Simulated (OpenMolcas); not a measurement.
# InH2OF (SMILES [OH][InH][F]) at 5 levels

We compute a comparison of 5 runs (B3LYP/def2-SVP, M06-L/def2-SVP, PBE0/def2-SVP, TPSS/def2-SVP, CCSD(T)/def2-SVP) of InH2OF. 

The results are computed with OpenMolcas 26.06.

## 1. The structure to begin with

InH2OF has 5 atoms, charge 0, and is taken as a singlet. SMILES: `[OH][InH][F]`. The coordinates come from a PBE0-D4/def2-TZVP relaxation. This is a higher conformer, about 10 kJ/mol above the lowest found by a separate search.

Bond lengths: O1–In2 1.966 Å, In2–F3 1.944 Å, O1–H4 0.960 Å, In2–H5 1.691 Å. Angles: O1–In2–F3 106.4°, O1–In2–H5 133.9°, F3–In2–H5 119.7°, In2–O1–H4 113.6°.

## 2. Energy and gradient at B3LYP/def2-SVP (core potential) (run 1)

test.inp reads:

```
&gateway
baslib
$CurrDir
coord
5
bohr
O     -2.41790458    -0.65365627    -1.09112786
In     0.90725751     0.08031336     0.39684249
F      2.24102621    -3.12692982     1.59020453
H     -3.26015551     0.81220429    -1.74931947
H      2.62388472     2.74898459     0.77516566
basis
def2-SVP
group
NoSym
&seward
gridinput
Grid=UltraFine
End of Grid
&scf
ksdft
B3LYP
thresholds
1e-10 1e-07 1e-07 1e-05
prorbitals
1 2
&alaska
```

The basis set def2-SVP is read from a file made from the Basis Set Exchange's data (not shown).

Command:

```console
$ export MOLCAS_MEM=1860
$ pymolcas test.inp > test.log
```

The log of the run:

```text
--- Start Module: gateway ---
[...]
--- Stop Module: gateway /rc=_RC_ALL_IS_WELL_ ---
[...]
      Basis functions           64
[...]
--- Start Module: scf ---
[...]
       Convergence after  17 Iterations
[...]
::    Total KS-DFT energy                            -366.3445378749
[...]
      Total spin, S                                     0.0000000000
[...]
      Total electronic charge=   40.000000
      Total            charge=   -0.000000
[...]
      Dipole Moment (debye):
      Origin of the operator (angstrom)=    0.3745   -0.1987    0.1999
                   X= -2.4212E-01               Y=  4.0059E+00               Z= -7.9991E-01           Total=  4.0921E+00
      Quadrupole Moment (debye*angstrom):
[...]
--- Stop Module: scf /rc=_RC_ALL_IS_WELL_ ---
[...]
--- Start Module: alaska ---
[...]
 *              Molecular gradients               *
 **************************************************
  Irreducible representation: a
 ------------------------------------------------------------------------------------------
                              X                       Y                       Z
 ------------------------------------------------------------------------------------------
  O1                7.61952692027990E-03    7.57294046621837E-03    2.40701384788622E-03
  IN2              -5.25176870658761E-03   -6.73077682444045E-03   -1.40377261733526E-03
  F3               -3.83624290260887E-03    8.27742164614698E-03   -3.27005397716906E-03
  H4                3.82227770909749E-03   -5.61236023868528E-03    2.81022178559454E-03
  H5               -2.35379302016536E-03   -3.50722504926759E-03   -5.43409038959441E-04
 ------------------------------------------------------------------------------------------
--- Stop Module: alaska /rc=_RC_ALL_IS_WELL_ ---
[...]
```

It took 13 s on 1 thread of Arm Neoverse V2, shared host; peak memory 0.4 GiB.

## 3. Energy and gradient at M06-L/def2-SVP (core potential) (run 2)

input.xyz reads:

```xyz
5

O     -1.279500    -0.345900    -0.577400
In     0.480100     0.042500     0.210000
F      1.185900    -1.654700     0.841500
H     -1.725200     0.429800    -0.925700
H      1.388500     1.454700     0.410200
```

calc.input reads:

```
&GATEWAY
 BasLib=$CurrDir
 Coord=input.xyz
 Basis=def2-SVP
 Group=NoSym

&SEWARD
 GridInput
 Grid=UltraFine
 End of Grid

&SCF
 KSDFT=M06L
 Thresholds=1e-10 1e-07 1e-07 1e-05
 PrOrbitals=1 1

&ALASKA
```

The basis set def2-SVP is read from a file made from the Basis Set Exchange's data (not shown).

Command:

```console
$ export MOLCAS_MEM=1860
$ pymolcas calc.input > calc.log
```

The log of the run:

```text
--- Start Module: gateway ---
[...]
--- Stop Module: gateway /rc=_RC_ALL_IS_WELL_ ---
[...]
      Basis functions           64
[...]
--- Start Module: scf ---
[...]
       Convergence after  19 Iterations
[...]
::    Total KS-DFT energy                            -366.4061134426
[...]
      Total spin, S                                     0.0000000000
[...]
      Total electronic charge=   40.000000
      Total            charge=   -0.000000
[...]
      Dipole Moment (debye):
      Origin of the operator (angstrom)=    0.3745   -0.1987    0.1999
                   X= -2.2235E-01               Y=  4.0079E+00               Z= -7.9066E-01           Total=  4.0912E+00
      Quadrupole Moment (debye*angstrom):
[...]
--- Stop Module: scf /rc=_RC_ALL_IS_WELL_ ---
[...]
--- Start Module: alaska ---
[...]
 *              Molecular gradients               *
 **************************************************
  Irreducible representation: a
 ------------------------------------------------------------------------------------------
                              X                       Y                       Z
 ------------------------------------------------------------------------------------------
  O1                1.16715993324377E-02    5.69262611988108E-03    4.69283886299277E-03
  IN2              -6.21840259658502E-03   -8.01208332193148E-03   -1.65466287386568E-03
  F3               -4.25783981710826E-03    1.02142448811833E-02   -3.80438563996943E-03
  H4                2.08239958797218E-03   -2.84228015790600E-03    1.49455838728718E-03
  H5               -3.27775650670770E-03   -5.05250752128372E-03   -7.28348736423912E-04
 ------------------------------------------------------------------------------------------
--- Stop Module: alaska /rc=_RC_ALL_IS_WELL_ ---
[...]
```

Run time: 18 s. Hardware: 1 thread of Arm Neoverse V2, shared host; peak memory 0.4 GiB.

Runs 3 to 4 aren't shown in full; the table further down has their settings and results.

## 4. A single-point energy at CCSD(T)/def2-SVP (core potential) (run 5)

mol.inp reads:

```
&gateway
  baslib = $CurrDir
  basisset
  O.def2-SVP....
  O1 -1.279500 -0.345900 -0.577400 angstrom
  End of Basis
  basisset
  In.def2-SVP....
  In2 0.480100 0.042500 0.210000 angstrom
  End of Basis
  basisset
  F.def2-SVP....
  F3 1.185900 -1.654700 0.841500 angstrom
  End of Basis
  basisset
  H.def2-SVP....
  H4 -1.725200 0.429800 -0.925700 angstrom
  H5 1.388500 1.454700 0.410200 angstrom
  End of Basis

&seward

&scf
  thresholds = 1e-10 1e-07 1e-07 1e-05
  prorbitals = 1 2

&rasscf
  fileorb = $Project.ScfOrb
  spin = 1
  nactel = 0 0 0
  inactive = 20
  ras2 = 0
  outorbitals = Canonical
  orblisting = Nothing

&motra
  jobiph
  frozen = 6

&ccsdt
  cct
  triples = 2
  iterations = 80
  accuracy = 1e-08
  extrapolation = 5 4
```

The basis set def2-SVP is read from a file made from the Basis Set Exchange's data (not shown).

Command:

```console
$ export MOLCAS_MEM=1860
$ pymolcas mol.inp > mol.log
```

The log of the run:

```text
--- Start Module: gateway ---
[...]
--- Stop Module: gateway /rc=_RC_ALL_IS_WELL_ ---
[...]
      Basis functions           64
[...]
       Convergence after  14 Iterations
[...]
::    Total SCF energy                               -364.5483442641
[...]
      Total spin, S                                     0.0000000000
[...]
      Number of active orbitals                  0
[...]
      Spin quantum number                      0.0
[...]
      Active orbitals                            0
[...]
      Number of CSFs                             1
[...]
      Number of root(s) required                 1
[...]
      Convergence after  4 iterations
[...]
      Natural orbitals and occupation numbers for root  1
      ************************************************************************************************************************
      *                                                    Final results                                                     *
      ************************************************************************************************************************
[...]
::    RASSCF root number  1 Total energy:   -364.54834426
[...]
      Total electronic charge=   40.000000
      Total            charge=   -0.000000
[...]
      Dipole Moment (debye):
      Origin of the operator (angstrom)=    0.3745   -0.1987    0.1999
                   X= -7.7357E-03               Y=  4.6843E+00               Z= -8.0185E-01           Total=  4.7524E+00
      Quadrupole Moment (debye*angstrom):
[...]
--- Start Module: motra ---
[...]
--- Stop Module: motra /rc=_RC_ALL_IS_WELL_ ---
--- Start Module: ccsdt ---
[...]
      Convergence after                    19  Iterations
      Total energy (diff) :    -365.03198303      -0.00000000
[...]
 METHOD                       : CCSD+T(CCSD)+<T3(1)WT1> = CCSD(T)
[...]
       CCSD     =      -365.0319830278777
[...]
```

Wall time 21 s (1 thread of Arm Neoverse V2, shared host); peak memory 0.4 GiB.

## 5. Overview of the runs

```csv
run,level,task,integration grid,energy (Eh),dipole moment (D) of the reference,HOMO energy (eV),LUMO energy (eV),wall time
1,B3LYP/def2-SVP (core potential),gradient,UltraFine,-366.344538,4.09,-8.30,-1.49,13 s
2,M06-L/def2-SVP (core potential),gradient,UltraFine,-366.406113,4.09,-7.20,-1.71,18 s
3,PBE0/def2-SVP (core potential),gradient,UltraFine,-366.100683,4.18,-8.61,-1.21,12 s
4,TPSS/def2-SVP (core potential),gradient,UltraFine,-366.215952,3.82,-7.02,-1.93,19 s
5,CCSD(T)/def2-SVP (core potential),energy,–,-365.041890,4.75,-12.55,1.19,21 s
```

## 6. Results

```
                                          quantity          value
                               run 5: total energy  -365.04189 Eh
         run 5: dipole moment (mean-field density)         4.75 D
        run 5: HOMO energy (Hartree–Fock orbitals)      -12.55 eV
        run 5: LUMO energy (Hartree–Fock orbitals)        1.19 eV
      run 5: HOMO–LUMO gap (Hartree–Fock orbitals)       13.73 eV
run 5: correlation energy (6 core orbitals frozen)     -493.5 mEh
                             run 5: (T) correction      -9.91 mEh
```

What this shows: Over runs 1, 2, 3, 4 the dipole moment (its size) runs from 3.82 D (TPSS/def2-SVP) to 4.18 D (PBE0/def2-SVP). Over runs 1, 2, 3, 4 the HOMO–LUMO gap runs from 5.09 eV (TPSS/def2-SVP) to 7.40 eV (PBE0/def2-SVP). Totals of different functionals can't be ranked against each other. All runs together took 84 s, the longest 21 s.
